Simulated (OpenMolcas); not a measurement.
**Os²⁺ among point charges: CASSCF and CASPT2 levels and susceptibility**

Aim: the splitting of the states of Os²⁺ in the field of 6 point charges, its lowest levels with spin-orbit coupling and its magnetic susceptibility.

Program: OpenMolcas 26.06. Level of theory: state-averaged CASSCF and CASPT2, spin-orbit coupling by RASSI with atomic mean-field integrals. These are calculated values, not measurements, unless marked.

## (1) What is computed

```
Species                           : Os²⁺ (osmium, Z = 76, 74 electrons)
Basis                             : ANO-RCC-VDZP [7s6p4d2f1g], 68 functions
Scalar Hamiltonian                : DKH2, point nucleus
Inactive shells                   : 1s 2s 2p 3s 3p 3d 4s 4p 4d 4f 5s 5p
Active space                      : 6 electrons in 5 orbitals (5d)
Some configurations of this space : 5d6
Orbitals                          : optimised for each spin and parity, averaged over all roots
```

Outer shells as boxes (Hund's rule):

5d6
```
5d [↑↓][↑ ][↑ ][↑ ][↑ ]
```

The ion sits among 6 point charges of -1.7 e arranged as a trigonal prism (D3h), 2.13 Å from the ion, with a polar angle of 56.5° against the regular 49.1°.

Each step is its own input file, run in one work folder so that later steps find the files of earlier ones. Labels, J, g values, rates, χT and fits are worked out afterwards by a script from the matrices that RASSI stores.

## (2) Basis and integrals

a.inp

```
&GATEWAY
Coord
1

Os 0.0 0.0 0.0
Basis=ANO-RCC-VDZP
Group=NoSym
NoMove
AngMom=0.0 0.0 0.0
AMFI
XField
6 Angstrom 0
1.775458 0.000000 1.176711 -1.700000
-0.887729 1.537592 1.176711 -1.700000
-0.887729 -1.537592 1.176711 -1.700000
1.775458 0.000000 -1.176711 -1.700000
-0.887729 1.537592 -1.176711 -1.700000
-0.887729 -1.537592 -1.176711 -1.700000
&SEWARD
```

Launch:

```sh
OMP_NUM_THREADS=1 MOLCAS_MEM=1689 MOLCAS_PROJECT=a pymolcas a.inp > a.log
```

Standard output:

```text
Basis set label: OS.ANO-RCC...7S6P4D2F1G.

      Electronic valence basis set:
      ------------------
      Associated Effective Charge  76.000000 au
      Associated Actual Charge     76.000000 au
      Nuclear Model: Point charge

      Shell  nPrim  nBasis  Cartesian Spherical Contaminant
         s      24       7        X
         p      21       6        X
         d      15       4                 X
         f      11       2                 X
         g       4       1                 X
                  Relativistic Douglas-Kroll-Hess integrals:
                    - DKH order of Hamiltonian: 2
                    - DKH order of Properties : 0
                  Atomic mean-field integrals
```

## (3) Reference wave functions, quintets, 5 roots

a.inp

```
&RASSCF
FileOrb=start.orb
Symmetry=1
Spin=5
nActEl=6 0 0
Inactive=34
Ras2=5
CIRoot=5 5 1
SDav=5
CIMx=300
Iter=120 100
PrWF=0.3
OrbListing=Nothing
MaxOrb=0
>>> COPY $Project.JobIph JOB001
```

Launch:

```sh
OMP_NUM_THREADS=1 MOLCAS_MEM=1689 MOLCAS_PROJECT=a pymolcas a.inp > a.log
```

start.orb holds the contracted functions of the basis, ordered by shell, or the orbitals of the step before.

Standard output, shortened:

```text
[...]
      Number of active orbitals                  5
[...]
      Spin quantum number                      2.0
[...]
      Active orbitals                            5
[...]
      Number of CSFs                             5
      Number of root(s) required                 5
[...]
      Convergence after 19 iterations
[...]
      Natural orbitals and occupation numbers for root  1
      sym 1:   1.000000   1.000000   2.000000   1.000000   1.000000
      Natural orbitals and occupation numbers for root  2
      sym 1:   1.000000   1.000000   1.000000   1.000000   2.000000
      Natural orbitals and occupation numbers for root  3
      sym 1:   2.000000   1.000000   1.000000   1.000000   1.000000
::    RASSCF root number  1 Total energy: -17241.89262363
::    RASSCF root number  2 Total energy: -17241.87598807
::    RASSCF root number  3 Total energy: -17241.87598806
::    RASSCF root number  4 Total energy: -17241.84957778
::    RASSCF root number  5 Total energy: -17241.84957778
```

## (4) CASSCF: triplets, 45 roots

a.inp

```
&RASSCF
FileOrb=start.orb
Symmetry=1
Spin=3
nActEl=6 0 0
Inactive=34
Ras2=5
CIRoot=45 45 1
SDav=45
CIMx=300
Iter=120 100
PrWF=0.3
OrbListing=Nothing
MaxOrb=0
>>> COPY $Project.JobIph JOB002
```

Standard output, shortened:

```text
[...]
      Number of active orbitals                  5
[...]
      Spin quantum number                      1.0
[...]
      Active orbitals                            5
[...]
      Number of CSFs                            45
      Number of root(s) required                45
[...]
      Convergence after 16 iterations
[...]
      Natural orbitals and occupation numbers for root  1
      sym 1:   0.595779   1.414144   1.980157   0.595777   1.414142
      Natural orbitals and occupation numbers for root  2
      sym 1:   0.592467   1.418807   1.977452   0.592464   1.418810
      Natural orbitals and occupation numbers for root  3
      sym 1:   0.503074   1.506453   1.956757   0.561745   1.471971
::    RASSCF root number  1 Total energy: -17241.83520152
::    RASSCF root number  2 Total energy: -17241.83276504
::    RASSCF root number  3 Total energy: -17241.82945626
[...]
::    RASSCF root number 27 Total energy: -17241.76938504
::    RASSCF root number 28 Total energy: -17241.76725800
::    RASSCF root number 29 Total energy: -17241.75838426
::    RASSCF root number 30 Total energy: -17241.75776889
```

## (5) CASSCF: singlets, 50 roots

a.inp

```
&RASSCF
FileOrb=start.orb
Symmetry=1
Spin=1
nActEl=6 0 0
Inactive=34
Ras2=5
CIRoot=50 50 1
SDav=50
CIMx=300
Iter=120 100
PrWF=0.3
OrbListing=Nothing
MaxOrb=0
>>> COPY $Project.JobIph JOB003
```

Launch:

```sh
OMP_NUM_THREADS=1 MOLCAS_MEM=1689 MOLCAS_PROJECT=a pymolcas a.inp > a.log
```

Standard output, shortened:

```text
[...]
      Number of active orbitals                  5
[...]
      Spin quantum number                      0.0
[...]
      Active orbitals                            5
[...]
      Number of CSFs                            50
      Number of root(s) required                50
[...]
      Convergence after 14 iterations
[...]
      Natural orbitals and occupation numbers for root  1
      sym 1:   0.371763   1.643482   1.643482   1.969512   0.371762
      Natural orbitals and occupation numbers for root  2
      sym 1:   0.536811   1.956973   1.484709   1.484703   0.536805
      Natural orbitals and occupation numbers for root  3
      sym 1:   0.531934   1.960208   1.487962   1.487967   0.531928
::    RASSCF root number  1 Total energy: -17241.80221308
::    RASSCF root number  2 Total energy: -17241.79566392
::    RASSCF root number  3 Total energy: -17241.79514325
[...]
::    RASSCF root number 27 Total energy: -17241.72029165
::    RASSCF root number 28 Total energy: -17241.72029164
::    RASSCF root number 29 Total energy: -17241.71344025
::    RASSCF root number 30 Total energy: -17241.71225654
```

## (6) State interaction with spin-orbit coupling

a.inp

```
&RASSI
NrOfJobIphs=3 5 45 50
1 2 3 4 5
1 2 3 4 5 6 7 8 9 10 11 12 13 14 15 16 17 18 19 20 21 22 23 24 25 26 27
28 29 30 31 32 33 34 35 36 37 38 39 40 41 42 43 44 45
1 2 3 4 5 6 7 8 9 10 11 12 13 14 15 16 17 18 19 20 21 22 23 24 25 26 27
28 29 30 31 32 33 34 35 36 37 38 39 40 41 42 43 44 45 46 47 48 49 50
IphNames
JOB001
JOB002
JOB003
EJob
SpinOrbit
DIPRint=1.0
SOCoupling=1000.0
Subsets=2
Property=9
'ANGMOM' 1 'ANGMOM' 2 'ANGMOM' 3 'MLTPL  1' 1 'MLTPL  1' 2 'MLTPL  1' 3
'AMFI' 1 'AMFI' 2 'AMFI' 3
SOProperty=3
'ANGMOM' 1 'ANGMOM' 2 'ANGMOM' 3
```

Standard output, shortened:

```text
SPIN-FREE ENERGIES:
  (Shifted by EMIN (a.u.) =     -17241.8926236344)
 SF State       Relative EMIN(au)   Rel lowest level(eV)    D:o, cm**(-1)      L_eff
     1             0.0000000000        0.0000000000              0.0000         2.0
     2             0.0166355680        0.4526768660           3651.0852         1.9
     3             0.0166355718        0.4526769695           3651.0860         1.9
     4             0.0430458501        1.1713372527           9447.4721         2.0
     5             0.0430458550        1.1713373878           9447.4732         2.0
     6             0.0574221161        1.5625353793          12602.6978         4.4
     7             0.0598585990        1.6288354574          13137.4439         4.4
     8             0.0631673780        1.7188719206          13863.6370         3.1
     9             0.0631673876        1.7188721817          13863.6391         3.1
    10             0.0727034605        1.9783619454          15956.5652         4.7
[...]
Eigenvalues of complex Hamiltonian:
   -----------------------------------
  (Shifted by EMIN (a.u.) =     -17241.8926236344)
 SO State       Relative EMIN(au)   Rel lowest level(eV)    D:o, cm**(-1)     J-value
     1            -0.0148973825        0.0000000000              0.0000         3.6
     2            -0.0138498678        0.0285043276            229.9029         3.5
     3            -0.0138498651        0.0285043996            229.9035         3.5
     4            -0.0132087690        0.0459495127            370.6078         2.9
     5            -0.0132087687        0.0459495217            370.6079         2.9
     6            -0.0083915154        0.1770336634           1427.8728         1.6
     7            -0.0083915152        0.1770336669           1427.8728         1.6
     8            -0.0043622185        0.2866764155           2312.2012         2.7
     9            -0.0041903746        0.2913525281           2349.9166         2.7
    10             0.0060969457        0.5712847740           4607.7224         2.6
    11             0.0060969484        0.5712848458           4607.7230         2.6
[...]
```

These steps: 35 s of run time, 1 thread, shared host.

States without spin-orbit coupling:

| state | degeneracy | E (cm-1) | free-ion L (%) |
| --- | --- | --- | --- |
| 5A1 | 1 | 0 | D (100) |
| 5E | 2 | 3651 | D (100) |
| 5E | 2 | 9447 | D (100) |
| 3A2 | 1 | 12603 | H (71) |
| 3A1 | 1 | 13137 | H (72) |
| 3E | 2 | 13864 | P (36) |
| 3E | 2 | 15957 | H (84) |
| 3E | 2 | 17603 | H (67) |
| 3A2 | 1 | 19103 | F (53) |
| 3A1 | 1 | 19586 | G (90) |
| 3A2 | 1 | 19757 | H (64) |
| 1A1 | 1 | 19843 | I (71) |
| 3E | 2 | 21196 | F (61) |
| 1A1 | 1 | 21280 | G (77) |
| 1A2 | 1 | 21394 | G (77) |
| 1E | 2 | 22023 | I (81) |
| 3E | 2 | 22597 | G (83) |
| 3E | 2 | 22681 | G (40) |
| 1A2 | 1 | 23257 | I (100) |
| 1A1 | 1 | 23289 | I (100) |
| 3E | 2 | 23896 | G (50) |
| triplet | 2 | 24165 | H (100) |
| 3E | 2 | 25090 | H (45) |
| 3A1 | 1 | 25674 | G (44) |

With spin-orbit coupling:

```tsv
E (cm-1)	Degeneracy	2S+1	g
0.0	1	5	
229.9	2	5	0.00 0.00 3.72
370.6	2	5	0.00 0.00 7.18
1428	2	5	0.00 0.00 11.51
2312	1	5	
2350	1	5	
4608	2	5	0.00 0.00 4.57
5528	2	5	0.00 0.00 0.41
5898	1	5	
7015	1	5	
9253	1	5	
9267	1	5	
9451	2	5	0.00 0.00 5.67
11033	2	5	0.00 0.00 3.02
11942	2	5	0.00 0.00 4.10
12009	1	3	
12101	1	5	
12235	1	5	
12330	1	3	
12579	2	3	0.00 0.00 5.15
14043	2	3	0.00 0.00 9.29
15723	2	3	0.00 0.00 2.09
16045	1	3	
16428	2	3	0.00 0.00 2.54
```

The table of states holds 24 of 67 computed; the rest, higher up, is left out. Labels of spin-orbit levels are those of the rotation subgroup (D3 for D3h). Principal g values are given for doublets only; a zero marks a field direction without first-order Zeeman splitting.

Powder χT (cm³ K/mol): 0.05 at 2 K, 0.13 at 5 K, 0.26 at 10 K, 0.52 at 20 K, 1.30 at 50 K, 2.44 at 100 K, 3.15 at 150 K, 3.51 at 200 K, 3.69 at 250 K, 3.79 at 300 K.

Orbitals of the lowest block (energies include the constant potential of the surroundings):

| shell | space | energy (hartree) | mean occupation | ⟨r²⟩ (bohr²) |
| --- | --- | --- | --- | --- |
| 1s | inactive | -2721.9362 | 2.000 | 0.000402 |
| 2s | inactive | -478.2129 | 2.000 | 0.00656 |
| 2p | inactive | -418.0394 | 6.000 | 0.00546 |
| 3s | inactive | -112.2612 | 2.000 | 0.0428 |
| 3p | inactive | -94.1625 | 6.000 | 0.0435 |
| 3d | inactive | -73.0102 | 10.000 | 0.0364 |
| 4s | inactive | -23.4906 | 2.000 | 0.211 |
| 4p | inactive | -17.4144 | 6.000 | 0.239 |
| 4d | inactive | -9.5407 | 10.000 | 0.277 |
| 4f | inactive | -0.7751 | 14.000 | 0.372 |
| 5s | inactive | -2.1197 | 2.000 | 1.17 |
| 5p | inactive | -0.4537 | 6.000 | 1.56 |
| 5d | RAS2 |  | 6.000 | 3.78 |

## (7) CASPT2: IPEA 0.25, imaginary shift 0.1 (closed shells correlated: 4f 5s 5p)

a.inp

```
>>> COPY JOB001 $Project.JobIph
&CASPT2
Multistate=5 1 2 3 4 5
NoMult
Frozen=23
IPEA=0.25
Imaginary=0.1
MaxIter=60
WThr=0.0 0.3 0.05
PrWF=0.5
NoMix
>>> COPY JOB002 $Project.JobIph
&CASPT2
Multistate=45 1 2 3 4 5 6 7 8 9 10 11 12 13 14 15 16 17 18 19 20 21 22
23 24 25 26 27 28 29 30 31 32 33 34 35 36 37 38 39 40 41 42 43 44 45
NoMult
Frozen=23
IPEA=0.25
Imaginary=0.1
MaxIter=60
WThr=0.0 0.3 0.05
PrWF=0.5
NoMix
>>> COPY JOB003 $Project.JobIph
&CASPT2
Multistate=50 1 2 3 4 5 6 7 8 9 10 11 12 13 14 15 16 17 18 19 20 21 22
23 24 25 26 27 28 29 30 31 32 33 34 35 36 37 38 39 40 41 42 43 44 45 46
47 48 49 50
NoMult
Frozen=23
IPEA=0.25
Imaginary=0.1
MaxIter=60
WThr=0.0 0.3 0.05
PrWF=0.5
NoMix
```

Launch:

```sh
OMP_NUM_THREADS=1 MOLCAS_MEM=1689 MOLCAS_PROJECT=a pymolcas a.inp > a.log
```

Standard output, shortened:

```text
[...]
      Active orbitals                            5
[...]
      E2 (Variational):          -0.7529372148
      Total energy:          -17242.6455608492
[...]
::    CASPT2 Root  1     Total energy: -17242.64556085
::    CASPT2 Root  2     Total energy: -17242.63003257
[...]
::    CASPT2 Root 27     Total energy: -17242.48159191
::    CASPT2 Root 28     Total energy: -17242.48125696
::    CASPT2 Root 29     Total energy: -17242.48350974
::    CASPT2 Root 30     Total energy: -17242.48259019
```

Time for this run: 39 s (1 thread, shared host).

SS-CASPT2: lowest energy less the reference's lowest, -0.7529 hartree; reference weights 0.886 to 0.918.

States without spin-orbit coupling:

| state | degeneracy | E (cm-1) | free-ion L (%) |
| --- | --- | --- | --- |
| 5A1 | 1 | 0 | D (100) |
| 5E | 2 | 3461 | D (100) |
| 5E | 2 | 10056 | D (100) |
| 3A2 | 1 | 11288 | H (71) |
| 3A1 | 1 | 11582 | H (72) |
| 3E | 2 | 11700 | P (36) |
| 3E | 2 | 14854 | H (84) |
| 3A2 | 1 | 16180 | F (53) |
| 3E | 2 | 16496 | H (67) |
| 1A1 | 1 | 16658 | I (71) |
| 1A1 | 1 | 17767 | G (77) |
| 3A1 | 1 | 17897 | G (90) |
| 1A2 | 1 | 18048 | G (77) |
| 3A2 | 1 | 18476 | H (64) |
| 1E | 2 | 19611 | I (81) |
| 3E | 2 | 19698 | F (61) |
| 3E | 2 | 20708 | G (40) |
| 3E | 2 | 21023 | G (83) |
| 1A2 | 1 | 21184 | I (100) |
| 1A1 | 1 | 21257 | I (100) |
| 3E | 2 | 21742 | G (50) |
| 1A1 | 1 | 23819 | D (36) |
| 1E | 2 | 23902 | I (62) |
| triplet | 2 | 23980 | H (100) |

With spin-orbit coupling:

```tsv
E (cm-1)	Degeneracy	2S+1	g
0	1	5	
280	2	5	0.00 0.00 7.03
290	2	5	0.00 0.00 3.71
1320	2	5	0.00 0.00 11.46
2170	1	5	
2210	1	5	
4590	2	5	0.00 0.00 4.65
5230	2	5	0.00 0.00 0.51
5270	1	5	
6830	1	5	
9200	2	5	0.00 0.00 5.72
9390	1	5	
9450	1	5	
11000	1	3	
11020	2	5	0.00 0.00 3.20
11180	1	3	
11320	2	3	0.00 0.00 5.04
12160	2	5	0.00 0.00 3.38
12180	1	5	
12720	1	5	
12960	2	3	0.00 0.00 9.50
14340	1	1	
14440	2	3	0.00 0.00 2.32
15250	2	3	0.00 0.00 3.19
```

Powder χT (cm³ K/mol): 0.04 at 2 K, 0.10 at 5 K, 0.20 at 10 K, 0.39 at 20 K, 0.98 at 50 K, 1.97 at 100 K, 2.72 at 150 K, 3.14 at 200 K, 3.36 at 250 K, 3.49 at 300 K.

## (8) The methods side by side

A. CASSCF
B. SS-CASPT2, IPEA 0.25, imaginary shift 0.1 (closed shells correlated: 4f 5s 5p)

| method | ground state | first state of that spin (cm-1) | first gap with spin-orbit (cm-1) | χT at 300 K |
| --- | --- | --- | --- | --- |
| A | 5A1 | 5E 3651 | 229.9 | 3.79 |
| B | 5A1 | 5E 3461 | 279.9 | 3.49 |

## (9) Results

```
                                            quantity                                                                           value
                                              method  SS-CASPT2, IPEA 0.25, imaginary shift 0.1 (closed shells correlated: 4f 5s 5p)
                              spin-free ground state                                                 5A1, 1-fold in its orbital part
first state of the same spin within the active space                                                                 5E at 3460 cm⁻¹
                                        lowest level                                                                          1-fold
                                          next level                                                                      279.9 cm⁻¹
                                         χT at 300 K                                                                  3.49 cm³ K/mol
                           effective moment at 300 K                                                                         5.28 μB
```

Cost by method:

| method | time of its own steps | time with the reference |
| --- | --- | --- |
| A. CASSCF | 35 s | 35 s |
| B. SS-CASPT2, IPEA 0.25, imaginary shift 0.1, +4f 5s 5p | 39 s | 74 s |

Times are of one thread on a shared host.

The spin-free ground state (5A1) comes to 100 % from free-ion D terms and keeps the highest spin of the shell. χT at 300 K is 3.49, against 3.01 cm³ K/mol for the spin alone, so orbital moment adds to it. An active space of the d shell alone favours high spin; real ions in strong fields can be low spin. CASPT2 does not keep the components of a term degenerate, and the means are used. The field of point charges can differ much from that of real complexes. With metal d orbitals alone active, the gaps between spin states are rough; where two lie within a few thousand cm-1, their order is open. This is an electrostatic model: the charges have no orbitals.

Run times: of two timed runs behind this, the shorter needed 35 s of wall time and the longer 39 s, on one thread (processor not recorded).
